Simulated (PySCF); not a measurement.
# B3LYP/STO-6G run of SnO (tin(ii) oxide)

What is the vertical ionisation energy of SnO (tin(ii) oxide) at B3LYP/STO-6G? The job is set up through a Python script.

The calculation is run with PySCF 2.14.0.

15 further runs of the same task are left out: 6 that didn't finish, 9 set aside as unsound or not needed.

## Step 1: The system as given

SnO: 2 atoms, total charge 0, spin state singlet. As SMILES, `[O]=[Sn]`. The shape comes from GFN2-xTB, which is rough for such elements, and wasn't checked as a minimum.

Bond lengths: O1–Sn2 1.804 Å.

## Step 2: The energy at B3LYP/STO-6G

The input, run.py:

```python
from pyscf import gto, dft

mol = gto.M(
    atom='O 0.000000 0.000000 0.000000; Sn 0.000000 0.000000 1.803580',
    charge=0,
    max_memory=1860,
    basis='sto-6g',
    verbose=3,
)

mf = dft.RKS(mol)
mf.xc = 'b3lyp'
mf.conv_tol = 1e-10
mf.grids.level = 5
mf.kernel()
if not mf.converged:
    mf = mf.newton().run(mf.mo_coeff, mf.mo_occ)

e_final = mf.e_tot
print('Final energy', e_final)
```

Run with:

```console
$ OMP_NUM_THREADS=1 python run.py
```

Log:

```text
converged SCF energy = -6071.32780628156
Final energy -6071.327806281563
```

Run time: 4.8 s. Hardware: 1 thread of Arm Neoverse V1, shared host; peak memory 0.23 GiB.

## Step 3: The doublet cation at the same level

The input, run.py:

```python
from pyscf import gto, dft

mol = gto.M(
    atom='''
O    0.000000   0.000000   0.000000
Sn   0.000000   0.000000   1.803580
''',
    spin=1,
    verbose=3,
    max_memory=1860,
    charge=1,
    basis='sto-6g',
)

myscf = dft.UKS(mol, xc='b3lyp')
myscf.conv_tol = 1e-10
myscf.grids.level = 5
myscf.kernel()
if not myscf.converged:
    myscf = myscf.newton().run(myscf.mo_coeff, myscf.mo_occ)

energy = myscf.e_tot
print(f'total energy: {energy:.8f} hartree')
```

Run with:

```console
$ OMP_NUM_THREADS=1 python run.py
```

Log:

```text
WARN: HOMO -0.571867617966556 >= LUMO -0.571867617966552

converged SCF energy = -6071.08145377566  <S^2> = 0.76594884  2S+1 = 2.0158858
total energy: -6071.08145378 hartree
```

Run time: 8.7 s. Hardware: 1 thread of Arm Neoverse V1, shared host; peak memory 0.23 GiB.

## Step 4: Outcome

Level: B3LYP/STO-6G.

```
                                          quantity           value
                         singlet SnO: total energy  -6071.32781 Eh
                        singlet SnO: dipole moment          0.95 D
                          singlet SnO: HOMO energy        -3.40 eV
                          singlet SnO: LUMO energy         1.76 eV
                        singlet SnO: HOMO–LUMO gap         5.16 eV
                      doublet cation: total energy  -6071.08145 Eh
doublet cation: HOMO energy (highest over α and β)       -12.82 eV
 doublet cation: LUMO energy (lowest over α and β)        -9.92 eV
                              doublet cation: ⟨S²⟩           0.766
vertical ionisation energy (to the doublet cation)        6.704 eV
```

**Reading.** Removing an electron at fixed nuclei costs 6.70 eV (155 kcal/mol). The negative HOMO energy of the first species, 3.40 eV, lies 3.30 eV below that difference. In a minimal basis such a difference can be off by several eV, whatever the method. Relativity is left out (singlet SnO) although the molecule holds a heavy atom. Relativity is left out (doublet cation) although the molecule holds a heavy atom.
